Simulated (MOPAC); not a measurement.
**PM7 run of C8H10 (p-xylene)**

Aim: the vertical ionisation energy of C8H10 (p-xylene) at PM7, from 2 runs. 

Program for the calculation: MOPAC 23.2.5.

2 further runs of the same task are left out: 2 set aside as unsound or not needed.

## 1. The molecule

The species is C8H10 (18 atoms), meant as a singlet with charge 0. SMILES: `Cc1ccc(C)cc1`. The shape was relaxed beforehand at PM7.

Some bond lengths: C1–C2 1.491 Å, C2–C3 1.397 Å, C3–C4 1.392 Å, C4–C5 1.397 Å, C5–C6 1.491 Å, C5–C7 1.397 Å, C2–C8 1.397 Å, C7–C8 1.392 Å, C1–H9 1.101 Å, C1–H10 1.098 Å, C1–H11 1.098 Å, C3–H12 1.088 Å, C4–H13 1.088 Å, C6–H14 1.101 Å, C6–H15 1.099 Å, C6–H16 1.098 Å. Some angles: C1–C2–C3 120.2°, C1–C2–C8 120.3°, C3–C2–C8 119.5°, C2–C3–C4 120.3°, C3–C4–C5 120.3°, C4–C5–C6 120.2°, C4–C5–C7 119.5°, C6–C5–C7 120.3°, C5–C7–C8 120.3°, C2–C8–C7 120.3°.

## 2. The harmonic vibrations at PM7

The input, c8h10.mop:

```
PM7 FORCE THERMO(298,398,100) AUX(PRECISION=6) T=10M THREADS=1
frequencies of C8H10

C 1.630483 1 -2.290692 1 -0.671423 1
C 0.785589 1 -1.109486 1 -0.331836 1
C 1.220641 1 0.180253 1 -0.645695 1
C 0.438573 1 1.283534 1 -0.316715 1
C -0.786982 1 1.109735 1 0.330541 1
C -1.632487 1 2.291071 1 0.668163 1
C -1.221738 1 -0.179936 1 0.644644 1
C -0.439684 1 -1.283301 1 0.315829 1
H 2.323078 1 -2.523093 1 0.152131 1
H 2.239332 1 -2.122471 1 -1.570130 1
H 1.031089 1 -3.192591 1 -0.855448 1
H 2.174050 1 0.324349 1 -1.148817 1
H 0.783827 1 2.284302 1 -0.566178 1
H -2.310659 1 2.534233 1 -0.164243 1
H -1.032031 1 3.188414 1 0.870550 1
H -2.256856 1 2.117217 1 1.554992 1
H -2.175421 1 -0.324167 1 1.147290 1
H -0.784958 1 -2.284027 1 0.565300 1
```

On the command line:

```
$ mopac c8h10.mop
```

c8h10.out, shortened:

```text
MOPAC v23.2.5
PM7 CALCULATION RESULTS
[...]
           Empirical Formula: C8 H10  =    18 atoms
      MOLECULAR POINT GROUP   :   C2h
[...]
 DIPOLE           X         Y         Z       TOTAL
 POINT-CHG.     0.000     0.002     0.002     0.003
 HYBRID        -0.000     0.000     0.000     0.000
 SUM           -0.000     0.002     0.002     0.003
          GRADIENT NORM =   0.13128
[...]
         ENERGY IS NOT MEANINGFULL. ZERO POINT ENERGY PRINTED
[...]
 FREQUENCY           -75.28         C  1 -- H  9         +17.3% (-99.9%)      0.0%
[...]
 FREQUENCY           -73.07         C  6 -- H 14         +16.6% (-99.9%)      0.0%
[...]
 FREQUENCY          2766.08         C  3 -- H 12         +24.4% ( 49.9%)    100.0%
[...]
 FREQUENCY          2770.23         C  8 -- H 18         +22.6% ( 47.8%)    100.0%
[...]
 FREQUENCY          2781.24         C  6 -- H 15         +17.7% ( 40.5%)     96.0%
[...]
 FREQUENCY          2783.03         C  1 -- H 11         +16.3% ( 38.9%)     95.9%
[...]
   TEMP. (K)   PARTITION FUNCTION   H.O.F.    ENTHALPY  HEAT CAPACITY ENTROPY
                                   KCAL/MOL   CAL/MOLE    CAL/K/MOL  CAL/K/MOL
 298.00  VIB.     0.9521D+02                  3233.5075    23.1922    19.9045
         ROT.     0.1442D+06                   888.2803     2.9808    26.5874
         INT.     0.1373D+08                  4121.7878    26.1730    46.4919
         TRA.     0.1058D+28                  1480.4672     4.9680    39.8942
         TOT.                        3.704    5602.2549    31.1410    86.3861
 298.00  VIB.     0.9521D+02                  3233.5075    23.1922    19.9045
         ROT.     0.1442D+06                   888.2803     2.9808    26.5874
[...]
           FORCE CONSTANT IN CARTESIAN COORDINATES (Millidynes/A)
    ATOM   CHEMICAL       X               Y               Z
   NUMBER   SYMBOL  FORCE CONSTANT  FORCE CONSTANT  FORCE CONSTANT
      1       C        7.539487        6.480213        6.037605
      2       C       11.241872       11.479631        2.722910
      3       C       11.107687       10.054390        2.386094
      4       C       11.108074       10.053903        2.386195
      5       C       11.241872       11.479631        2.722910
      6       C        7.539487        6.480213        6.037605
      7       C       11.107687       10.054390        2.386094
      8       C       11.108074       10.053903        2.386195
      9       H        1.223105        0.541396        3.579829
     10       H        1.342730        2.793931        1.306734
[...]
 * JOB ENDED NORMALLY *
[...]
```

Run time: 0.22 s. Hardware: 1 thread of Arm Neoverse V2, shared host.

## 3. The doublet cation: the energy at PM7

The input, c8h10.mop:

```
PM7 DISP 1SCF CHARGE=1 UHF DOUBLET AUX(PRECISION=6) THREADS=1
C8H10

C      1.630483 +1    -2.290692 +1    -0.671423 +1
C      0.785589 +1    -1.109486 +1    -0.331836 +1
C      1.220641 +1     0.180253 +1    -0.645695 +1
C      0.438573 +1     1.283534 +1    -0.316715 +1
C     -0.786982 +1     1.109735 +1     0.330541 +1
C     -1.632487 +1     2.291071 +1     0.668163 +1
C     -1.221738 +1    -0.179936 +1     0.644644 +1
C     -0.439684 +1    -1.283301 +1     0.315829 +1
H      2.323078 +1    -2.523093 +1     0.152131 +1
H      2.239332 +1    -2.122471 +1    -1.570130 +1
H      1.031089 +1    -3.192591 +1    -0.855448 +1
H      2.174050 +1     0.324349 +1    -1.148817 +1
H      0.783827 +1     2.284302 +1    -0.566178 +1
H     -2.310659 +1     2.534233 +1    -0.164243 +1
H     -1.032031 +1     3.188414 +1     0.870550 +1
H     -2.256856 +1     2.117217 +1     1.554992 +1
H     -2.175421 +1    -0.324167 +1     1.147290 +1
H     -0.784958 +1    -2.284027 +1     0.565300 +1
```

On the command line:

```
$ mopac c8h10.mop
```

c8h10.out, shortened:

```text
MOPAC v23.2.5
PM7 CALCULATION RESULTS
[...]
           Empirical Formula: C8 H10  =    18 atoms
      MOLECULAR POINT GROUP   :   C2h
[...]
     SCF FIELD WAS ACHIEVED
[...]
                              SUM =        203.89688 KCAL/MOL = FINAL HEAT OF FORMATION
          TOTAL ENERGY            =      -1109.18936 EV
          ELECTRONIC ENERGY       =      -5370.67595 EV
          CORE-CORE REPULSION     =       4261.48659 EV
          COSMO AREA              =        157.61 SQUARE ANGSTROMS
          COSMO VOLUME            =        151.77 CUBIC ANGSTROMS
          IONIZATION POTENTIAL    =         14.956631 EV
          ALPHA SOMO LUMO (EV)    =        -14.957 -5.616
          BETA  SOMO LUMO (EV)    =        -15.391 -8.278
          NO. OF ALPHA ELECTRONS  =         21
          NO. OF BETA  ELECTRONS  =         20
          MOLECULAR WEIGHT        =        106.1670         POINT GROUP:  C2h
[...]
              NET ATOMIC CHARGES AND DIPOLE CONTRIBUTIONS
  ATOM NO.   TYPE          CHARGE      No. of ELECS.   s-Pop       p-Pop
    1          C          -0.479372        4.4794     1.05785     3.42152
    2          C           0.228048        3.7720     1.10740     2.66455
    3          C          -0.139042        4.1390     1.10130     3.03774
    4          C          -0.139065        4.1391     1.10130     3.03777
    5          C           0.228071        3.7719     1.10739     2.66454
    6          C          -0.479347        4.4793     1.05785     3.42149
    7          C          -0.138985        4.1390     1.10130     3.03768
    8          C          -0.138887        4.1389     1.10132     3.03757
    9          H           0.219858        0.7801     0.78014
   10          H           0.201459        0.7985     0.79854
   11          H           0.201144        0.7989     0.79886
   12          H           0.203412        0.7966     0.79659
[...]
 DIPOLE           X         Y         Z       TOTAL
 POINT-CHG.     0.002     0.003    -0.004     0.006
 HYBRID         0.000     0.000     0.000     0.000
 SUM            0.003     0.003    -0.004     0.006
[...]
                    (S**2)  =    0.775420
[...]
 * JOB ENDED NORMALLY *
[...]
```

Wall time 0.04 s (1 thread of Arm Neoverse V2, shared host).

## 4. Outcome

Level: PM7.

```
                                          quantity                 value
                     run 2, PM7: heat of formation          3.7 kcal/mol
            run 2, PM7: lowest harmonic wavenumber  75i cm⁻¹ (imaginary)
           run 2, PM7: highest harmonic wavenumber             2783 cm⁻¹
                      doublet cation: total energy          -40.76196 Eh
        doublet cation: HOMO energy (over α and β)             -14.96 eV
        doublet cation: LUMO energy (over α and β)              -8.28 eV
                 doublet cation: dispersion energy          -7.04 kJ/mol
                 doublet cation: heat of formation        203.9 kcal/mol
                              doublet cation: ⟨S²⟩                 0.775
vertical ionisation energy (to the doublet cation)              8.681 eV
```

The vertical ionisation energy comes to 8.68 eV (200 kcal/mol). 2 modes are imaginary (lowest 75i cm⁻¹): a higher-order saddle point.
